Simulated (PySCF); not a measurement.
# B₂F₂H₅PSi: core binding energies at several levels of theory, part 3 of 4

PySCF 2.14.0. Atoms count from 0. Earlier steps stand in the parts before.

## Step 7: X-ray photoelectron lines: SCAN, X2C

Job settings and geometry (Å):

```
{"job": {"kind": "xps", "basis": "pcX-1"}, "charge": 0, "multiplicity": 1}
B      2.014647    -0.512491    -0.776560
P      1.180003     0.309640     0.663706
Si    -0.773535     1.082981    -0.148619
B     -1.768796    -0.470068    -0.985539
F     -1.378626    -0.970484    -2.142957
F     -2.770549    -1.082986    -0.386496
H      2.622807    -1.541585    -0.618247
H      2.048674     0.074952    -1.829679
H      0.797697    -0.737041     1.545388
H     -0.391820     2.096304    -1.175182
H     -1.541961     1.724162     0.958407
```

Level: delta-SCF UKS SCAN, pcX-1 on the ionised atom, pcseg-1 elsewhere, spin-free X2C.

Log:

```text
ground state, core basis on atom 0 (B), 127 functions
  cycle   1  E = -884.60971747  |g| = 5.79e-01
  cycle   2  E = -884.48073853  |g| = 1.05e+00
  cycle   3  E = -884.67317182  |g| = 5.22e-02
  cycle   4  E = -884.67373963  |g| = 2.67e-02
  cycle   5  E = -884.67396506  |g| = 6.72e-03
  cycle   6  E = -884.67397995  |g| = 3.07e-03
  cycle   7  E = -884.67398242  |g| = 1.04e-03
  cycle   8  E = -884.67397956  |g| = 2.44e-04
  E(ground) = -884.71947230 Eh
hole in B 1s of atom 0
  cycle   1  E = -877.04923893  |g| = 1.15e+00
  cycle   2  E = -875.33394649  |g| = 1.87e+00
  cycle   3  E = -877.30824297  |g| = 4.61e-01
  cycle   4  E = -877.38984703  |g| = 3.56e-01
  cycle   5  E = -877.46920973  |g| = 1.51e-01
  cycle   6  E = -877.48577347  |g| = 5.08e-02
  cycle   7  E = -877.48881902  |g| = 2.91e-02
  cycle   8  E = -877.48977751  |g| = 3.05e-02
  cycle   9  E = -877.49090349  |g| = 2.02e-02
  cycle  10  E = -877.49153053  |g| = 1.07e-02
  cycle  11  E = -877.49162998  |g| = 4.11e-03
  cycle  12  E = -877.49163953  |g| = 2.71e-03
  cycle  13  E = -877.49164423  |g| = 6.45e-04
  cycle  14  E = -877.49164523  |g| = 2.34e-04
  E(ion) = -877.53851899 Eh   <S^2> = 1.2045   hole on atom = 1.000   binding energy = 195.404 eV
ground state, core basis on atom 1 (P), 139 functions
  cycle   1  E = -884.79033153  |g| = 2.12e-01
  cycle   2  E = -884.78988068  |g| = 4.89e-02
  cycle   3  E = -884.78867968  |g| = 7.76e-02
  cycle   4  E = -884.79075353  |g| = 6.88e-03
  cycle   5  E = -884.79076706  |g| = 3.50e-03
  cycle   6  E = -884.79077091  |g| = 6.51e-04
  cycle   7  E = -884.79077111  |g| = 1.84e-04
  E(ground) = -884.80448705 Eh
hole in P 1s of atom 1
  cycle   1  E = -804.62672458  |g| = 4.72e+00
  cycle   2  E = -804.84568476  |g| = 2.12e+00
  cycle   3  E = -805.14217686  |g| = 9.78e-01
  cycle   4  E = -805.71218907  |g| = 3.31e-01
  cycle   5  E = -805.78242291  |g| = 9.50e-02
  cycle   6  E = -805.78735752  |g| = 4.18e-02
  cycle   7  E = -805.78836394  |g| = 1.58e-02
  cycle   8  E = -805.78843829  |g| = 7.24e-03
  cycle   9  E = -805.78845787  |g| = 1.72e-03
  cycle  10  E = -805.78845888  |g| = 5.15e-04
  cycle  11  E = -805.78845896  |g| = 1.80e-04
  E(ion) = -805.80311274 Eh   <S^2> = 0.7518   hole on atom = 1.000   binding energy = 2149.737 eV
hole in P 2p of atom 1
  cycle   1  E = -879.35965613  |g| = 1.38e+00
  cycle   2  E = -879.22541604  |g| = 1.20e+00
  cycle   3  E = -879.71185621  |g| = 2.61e-01
  cycle   4  E = -879.75434387  |g| = 9.50e-02
  cycle   5  E = -879.75945447  |g| = 3.64e-02
  cycle   6  E = -879.76015014  |g| = 1.21e-02
  cycle   7  E = -879.76019358  |g| = 7.34e-03
  cycle   8  E = -879.76021464  |g| = 1.47e-03
  cycle   9  E = -879.76021628  |g| = 1.01e-03
  cycle  10  E = -879.76021714  |g| = 4.46e-04
  E(ion) = -879.78475155 Eh   <S^2> = 0.7539   hole on atom = 1.002   binding energy = 136.594 eV
  2p3/2 = 136.355 eV   2p1/2 = 137.241 eV
ground state, core basis on atom 2 (Si), 139 functions
  cycle   1  E = -884.76997597  |g| = 1.86e-01
  cycle   2  E = -884.76846156  |g| = 8.31e-02
  cycle   3  E = -884.76811149  |g| = 8.52e-02
  cycle   4  E = -884.77103194  |g| = 1.14e-02
  cycle   5  E = -884.77107304  |g| = 4.27e-03
  cycle   6  E = -884.77107859  |g| = 8.54e-04
  cycle   7  E = -884.77107721  |g| = 3.15e-04
  E(ground) = -884.77344368 Eh
hole in Si 1s of atom 2
  cycle   1  E = -815.82444830  |g| = 4.35e+00
  cycle   2  E = -815.82204537  |g| = 2.15e+00
  cycle   3  E = -816.34738274  |g| = 8.80e-01
  cycle   4  E = -816.80906566  |g| = 3.85e-01
  cycle   5  E = -816.88533668  |g| = 1.43e-01
  cycle   6  E = -816.89218923  |g| = 4.68e-02
  cycle   7  E = -816.89317340  |g| = 1.49e-02
  cycle   8  E = -816.89332277  |g| = 4.29e-03
  cycle   9  E = -816.89332917  |g| = 2.19e-03
  cycle  10  E = -816.89333041  |g| = 6.67e-04
  cycle  11  E = -816.89333111  |g| = 1.54e-04
  E(ion) = -816.90472120 Eh   <S^2> = 0.7525   hole on atom = 1.000   binding energy = 1846.802 eV
hole in Si 2p of atom 2
  cycle   1  E = -880.47860225  |g| = 1.23e+00
  cycle   2  E = -880.22908509  |g| = 1.16e+00
  cycle   3  E = -880.72783764  |g| = 3.49e-01
  cycle   4  E = -880.80430407  |g| = 1.27e-01
  cycle   5  E = -880.80979268  |g| = 5.74e-02
  cycle   6  E = -880.81136835  |g| = 1.17e-02
  cycle   7  E = -880.81144623  |g| = 3.53e-03
  cycle   8  E = -880.81145470  |g| = 1.47e-03
  cycle   9  E = -880.81145621  |g| = 6.70e-04
  cycle  10  E = -880.81145466  |g| = 3.38e-04
  E(ion) = -880.82643479 Eh   <S^2> = 0.7531   hole on atom = 1.002   binding energy = 107.404 eV
  2p3/2 = 107.166 eV   2p1/2 = 107.787 eV
ground state, core basis on atom 3 (B), 127 functions
  cycle   1  E = -884.67517451  |g| = 3.33e-02
  cycle   2  E = -884.67509677  |g| = 3.02e-02
  cycle   3  E = -884.67544182  |g| = 8.84e-03
  cycle   4  E = -884.67546263  |g| = 3.73e-03
  cycle   5  E = -884.67546874  |g| = 8.54e-04
  cycle   6  E = -884.67546716  |g| = 2.52e-04
  E(ground) = -884.72095063 Eh
hole in B 1s of atom 3
  cycle   1  E = -876.95420105  |g| = 1.16e+00
  cycle   2  E = -875.09440054  |g| = 1.92e+00
  cycle   3  E = -877.13366258  |g| = 5.05e-01
  cycle   4  E = -876.87812486  |g| = 6.89e-01
  cycle   5  E = -877.32202125  |g| = 1.95e-01
  cycle   6  E = -877.34901438  |g| = 1.07e-01
  cycle   7  E = -877.34495158  |g| = 9.94e-02
  cycle   8  E = -877.35160592  |g| = 5.30e-02
  cycle   9  E = -877.35374895  |g| = 2.58e-02
  cycle  10  E = -877.35424667  |g| = 7.41e-03
  cycle  11  E = -877.35428081  |g| = 2.59e-03
  cycle  12  E = -877.35428441  |g| = 1.19e-03
  cycle  13  E = -877.35428611  |g| = 6.39e-04
  cycle  14  E = -877.35428515  |g| = 2.43e-04
  E(ion) = -877.40247709 Eh   <S^2> = 0.9875   hole on atom = 1.000   binding energy = 199.146 eV
ground state, core basis on atom 4 (F), 127 functions
  cycle   1  E = -884.67247765  |g| = 3.80e-02
  cycle   2  E = -884.67240129  |g| = 3.15e-02
  cycle   3  E = -884.67248577  |g| = 1.91e-02
  cycle   4  E = -884.67253522  |g| = 2.78e-03
  cycle   5  E = -884.67253639  |g| = 5.68e-04
  cycle   6  E = -884.67253582  |g| = 1.72e-04
  E(ground) = -884.71935913 Eh
hole in F 1s of atom 4
  cycle   1  E = -858.29529842  |g| = 2.57e+00
  cycle   2  E = -857.66436151  |g| = 2.22e+00
  cycle   3  E = -858.84384306  |g| = 6.54e-01
  cycle   4  E = -858.85500691  |g| = 5.99e-01
  cycle   5  E = -859.15379651  |g| = 1.32e-01
  cycle   6  E = -859.16062272  |g| = 1.45e-01
  cycle   7  E = -859.16900035  |g| = 1.37e-02
  cycle   8  E = -859.16916178  |g| = 6.58e-03
  cycle   9  E = -859.16919355  |g| = 1.91e-03
  cycle  10  E = -859.16919773  |g| = 5.57e-04
  cycle  11  E = -859.16919807  |g| = 1.57e-04
  E(ion) = -859.22309620 Eh   <S^2> = 0.7561   hole on atom = 1.000   binding energy = 693.789 eV
```

Wall time 34 s (1 thread of Arm Neoverse V2, shared host); peak memory 0.51 GiB.

Binding energies by hole, beside the orbital energy of the ground state; the difference holds orbital relaxation and, for a density functional, its self-interaction error:

```csv
hole,stands for,environment,ΔSCF (eV; 2p as the shell's mean),−ε (eV),⟨S²⟩
B1s on B0,B0,"boron bonded to P, 2 H",195.40 (doubtful),180.5,1.204
P1s on P1,P1,"phosphorus bonded to B, Si, H",2149.74,2092.9,0.752
P2p on P1,P1,"phosphorus bonded to B, Si, H",136.65,126.0,0.754
Si1s on Si2,Si2,"silicon bonded to B, P, 2 H",1846.80,1793.9,0.752
Si2p on Si2,Si2,"silicon bonded to B, P, 2 H",107.37,96.8,0.753
B1s on B3,B3,"boron bonded to 2 F, Si",199.15 (doubtful),183.2,0.987
F1s on F4,"F4, F5",fluorine bonded to B,693.79,667.2,0.756
```

Each hole run stands for the others of its class of like atoms.

Doubtful: the ion did not converge, its hole moved, or its ⟨S²⟩ is well above 0.75.

With the spin-orbit splitting: P1 2p3/2 136.36, 2p1/2 137.24 eV; Si2 2p3/2 107.17, 2p1/2 107.79 eV. The table gives each 2p level as the mean over the whole 2p shell (two parts 2p3/2, one part 2p1/2), which differs a little from the single hole in the log.

## Step 8: Core-electron binding energies: SCAN, X2C

Same as in step 7 but for these lines:

```diff
@@ -1,2 +1,2 @@
-{"job": {"kind": "xps", "basis": "pcX-1"}, "charge": 0, "multiplicity": 1}
+{"job": {"kind": "xps", "basis": "def2-TZVP"}, "charge": 0, "multiplicity": 1}
 B      2.014647    -0.512491    -0.776560
```

Level: delta-SCF UKS SCAN, def2-TZVP on the ionised atom, pcseg-1 elsewhere, spin-free X2C.

Log:

```text
ground state, core basis on atom 0 (B), 134 functions
  cycle   1  E = -884.62111498  |g| = 5.80e-01
  cycle   2  E = -884.48926034  |g| = 1.05e+00
  cycle   3  E = -884.68565981  |g| = 5.29e-02
  cycle   4  E = -884.68622260  |g| = 2.78e-02
  cycle   5  E = -884.68646486  |g| = 7.34e-03
  cycle   6  E = -884.68647750  |g| = 3.05e-03
  cycle   7  E = -884.68647794  |g| = 9.99e-04
  cycle   8  E = -884.68647928  |g| = 2.47e-04
  E(ground) = -884.73190976 Eh
hole in B 1s of atom 0
  cycle   1  E = -877.05812950  |g| = 1.13e+00
  cycle   2  E = -875.37923355  |g| = 1.71e+00
  cycle   3  E = -877.23596550  |g| = 5.35e-01
  cycle   4  E = -877.43073131  |g| = 2.60e-01
  cycle   5  E = -877.46206692  |g| = 1.69e-01
  cycle   6  E = -877.48314675  |g| = 4.09e-02
  cycle   7  E = -877.48538853  |g| = 2.61e-02
  cycle   8  E = -877.48651358  |g| = 2.76e-02
  cycle   9  E = -877.48774536  |g| = 2.03e-02
  cycle  10  E = -877.48843242  |g| = 1.18e-02
  cycle  11  E = -877.48856220  |g| = 4.34e-03
  cycle  12  E = -877.48857875  |g| = 3.08e-03
  cycle  13  E = -877.48858353  |g| = 1.07e-03
  cycle  14  E = -877.48858585  |g| = 3.46e-04
  E(ion) = -877.53584036 Eh   <S^2> = 1.1935   hole on atom = 1.000   binding energy = 195.815 eV
ground state, core basis on atom 1 (P), 136 functions
  cycle   1  E = -884.71185302  |g| = 3.53e-02
  cycle   2  E = -884.71128581  |g| = 5.28e-02
  cycle   3  E = -884.71230935  |g| = 6.67e-03
  cycle   4  E = -884.71231658  |g| = 3.94e-03
  cycle   5  E = -884.71232293  |g| = 6.15e-04
  cycle   6  E = -884.71232277  |g| = 2.65e-04
  E(ground) = -884.72761475 Eh
hole in P 1s of atom 1
  cycle   1  E = -804.52830452  |g| = 3.20e+00
  cycle   2  E = -804.54923870  |g| = 1.78e+00
  cycle   3  E = -804.96623349  |g| = 8.91e-01
  cycle   4  E = -805.52763718  |g| = 2.21e-01
  cycle   5  E = -805.55388037  |g| = 1.14e-01
  cycle   6  E = -805.56288452  |g| = 1.97e-02
  cycle   7  E = -805.56305326  |g| = 1.35e-02
  cycle   8  E = -805.56312582  |g| = 3.49e-03
  cycle   9  E = -805.56312899  |g| = 1.31e-03
  cycle  10  E = -805.56312957  |g| = 3.10e-04
  E(ion) = -805.57899631 Eh   <S^2> = 0.7517   hole on atom = 1.000   binding energy = 2153.744 eV
hole in P 2p of atom 1
  cycle   1  E = -879.27824629  |g| = 1.33e+00
  cycle   2  E = -879.04571056  |g| = 1.17e+00
  cycle   3  E = -879.59275151  |g| = 3.24e-01
  cycle   4  E = -879.66654630  |g| = 1.00e-01
  cycle   5  E = -879.67189939  |g| = 4.74e-02
  cycle   6  E = -879.67331539  |g| = 8.14e-03
  cycle   7  E = -879.67333354  |g| = 6.79e-03
  cycle   8  E = -879.67335130  |g| = 1.80e-03
  cycle   9  E = -879.67335217  |g| = 8.32e-04
  cycle  10  E = -879.67335355  |g| = 4.28e-04
  E(ion) = -879.70059935 Eh   <S^2> = 0.7540   hole on atom = 1.002   binding energy = 136.792 eV
  2p3/2 = 136.556 eV   2p1/2 = 137.428 eV
ground state, core basis on atom 2 (Si), 136 functions
  cycle   1  E = -884.71838531  |g| = 5.28e-02
  cycle   2  E = -884.71726498  |g| = 6.76e-02
  cycle   3  E = -884.71886367  |g| = 1.79e-02
  cycle   4  E = -884.71898459  |g| = 2.83e-03
  cycle   5  E = -884.71898764  |g| = 9.30e-04
  cycle   6  E = -884.71898738  |g| = 4.44e-04
  E(ground) = -884.72223327 Eh
hole in Si 1s of atom 2
  cycle   1  E = -815.75295545  |g| = 2.95e+00
  cycle   2  E = -815.58774835  |g| = 1.80e+00
  cycle   3  E = -816.19173344  |g| = 8.08e-01
  cycle   4  E = -816.66632104  |g| = 2.59e-01
  cycle   5  E = -816.69474677  |g| = 1.32e-01
  cycle   6  E = -816.70168131  |g| = 2.81e-02
  cycle   7  E = -816.70205754  |g| = 1.01e-02
  cycle   8  E = -816.70212291  |g| = 3.36e-03
  cycle   9  E = -816.70212786  |g| = 1.17e-03
  cycle  10  E = -816.70212830  |g| = 6.27e-04
  cycle  11  E = -816.70212876  |g| = 1.81e-04
  E(ion) = -816.71397679 Eh   <S^2> = 0.7523   hole on atom = 1.000   binding energy = 1850.599 eV
hole in Si 2p of atom 2
  cycle   1  E = -880.42541915  |g| = 1.18e+00
  cycle   2  E = -880.08609442  |g| = 1.15e+00
  cycle   3  E = -880.63619932  |g| = 4.04e-01
  cycle   4  E = -880.74745166  |g| = 1.24e-01
  cycle   5  E = -880.75239308  |g| = 6.40e-02
  cycle   6  E = -880.75431828  |g| = 1.36e-02
  cycle   7  E = -880.75442094  |g| = 3.13e-03
  cycle   8  E = -880.75442907  |g| = 1.43e-03
  cycle   9  E = -880.75443059  |g| = 6.51e-04
  cycle  10  E = -880.75443014  |g| = 2.55e-04
  E(ion) = -880.77114970 Eh   <S^2> = 0.7528   hole on atom = 1.003   binding energy = 107.514 eV
  2p3/2 = 107.284 eV   2p1/2 = 107.895 eV
ground state, core basis on atom 3 (B), 134 functions
  cycle   1  E = -884.69804170  |g| = 4.34e-02
  cycle   2  E = -884.69763205  |g| = 6.31e-02
  cycle   3  E = -884.69837095  |g| = 8.88e-03
  cycle   4  E = -884.69838028  |g| = 2.04e-03
  cycle   5  E = -884.69838015  |g| = 7.05e-04
  cycle   6  E = -884.69838017  |g| = 2.70e-04
  E(ground) = -884.74373998 Eh
hole in B 1s of atom 3
  cycle   1  E = -876.97654568  |g| = 1.14e+00
  cycle   2  E = -875.15761426  |g| = 1.79e+00
  cycle   3  E = -877.11018116  |g| = 5.48e-01
  cycle   4  E = -877.18788829  |g| = 4.43e-01
  cycle   5  E = -877.33103110  |g| = 2.01e-01
  cycle   6  E = -877.36353401  |g| = 8.84e-02
  cycle   7  E = -877.36235004  |g| = 6.72e-02
  cycle   8  E = -877.36606813  |g| = 2.88e-02
  cycle   9  E = -877.36671325  |g| = 1.57e-02
  cycle  10  E = -877.36686170  |g| = 9.25e-03
  cycle  11  E = -877.36693524  |g| = 2.06e-03
  cycle  12  E = -877.36693913  |g| = 8.32e-04
  cycle  13  E = -877.36694001  |g| = 3.52e-04
  E(ion) = -877.41565951 Eh   <S^2> = 0.9659   hole on atom = 1.000   binding energy = 199.407 eV
ground state, core basis on atom 4 (F), 134 functions
  cycle   1  E = -884.73288851  |g| = 7.38e-02
  cycle   2  E = -884.73111048  |g| = 1.30e-01
  cycle   3  E = -884.73349043  |g| = 1.12e-02
  cycle   4  E = -884.73350828  |g| = 4.36e-03
  cycle   5  E = -884.73351087  |g| = 8.15e-04
  cycle   6  E = -884.73350983  |g| = 1.88e-04
  E(ground) = -884.78003866 Eh
hole in F 1s of atom 4
  cycle   1  E = -858.34912378  |g| = 2.46e+00
  cycle   2  E = -857.72961890  |g| = 2.00e+00
  cycle   3  E = -858.84301150  |g| = 6.97e-01
  cycle   4  E = -859.03656587  |g| = 4.65e-01
  cycle   5  E = -859.19881717  |g| = 1.12e-01
  cycle   6  E = -859.20773987  |g| = 7.71e-02
  cycle   7  E = -859.21085817  |g| = 1.48e-02
  cycle   8  E = -859.21096182  |g| = 3.76e-03
  cycle   9  E = -859.21097043  |g| = 1.25e-03
  cycle  10  E = -859.21097090  |g| = 4.80e-04
  E(ion) = -859.26546823 Eh   <S^2> = 0.7559   hole on atom = 1.000   binding energy = 694.287 eV
```

It took 36 s on 1 thread of Arm Neoverse V2, shared host; peak memory 0.51 GiB.

Binding energies by hole, beside the orbital energy of the ground state; the difference holds orbital relaxation and, for a density functional, its self-interaction error:

```csv
hole,stands for,environment,ΔSCF (eV; 2p as the shell's mean),−ε (eV),⟨S²⟩
B1s on B0,B0,"boron bonded to P, 2 H",195.82 (doubtful),180.6,1.193
P1s on P1,P1,"phosphorus bonded to B, Si, H",2153.74,2093.9,0.752
P2p on P1,P1,"phosphorus bonded to B, Si, H",136.85,126.0,0.754
Si1s on Si2,Si2,"silicon bonded to B, P, 2 H",1850.60,1794.9,0.752
Si2p on Si2,Si2,"silicon bonded to B, P, 2 H",107.49,96.9,0.753
B1s on B3,B3,"boron bonded to 2 F, Si",199.41 (doubtful),183.2,0.966
F1s on F4,"F4, F5",fluorine bonded to B,694.29,667.6,0.756
```

Each hole run stands for the others of its class of like atoms.

Doubtful: the ion did not converge, its hole moved, or its ⟨S²⟩ is well above 0.75.

With the spin-orbit splitting: P1 2p3/2 136.56, 2p1/2 137.43 eV; Si2 2p3/2 107.28, 2p1/2 107.90 eV. The table gives each 2p level as the mean over the whole 2p shell (two parts 2p3/2, one part 2p1/2), which differs a little from the single hole in the log.

(Continued in part 4 of 4.)
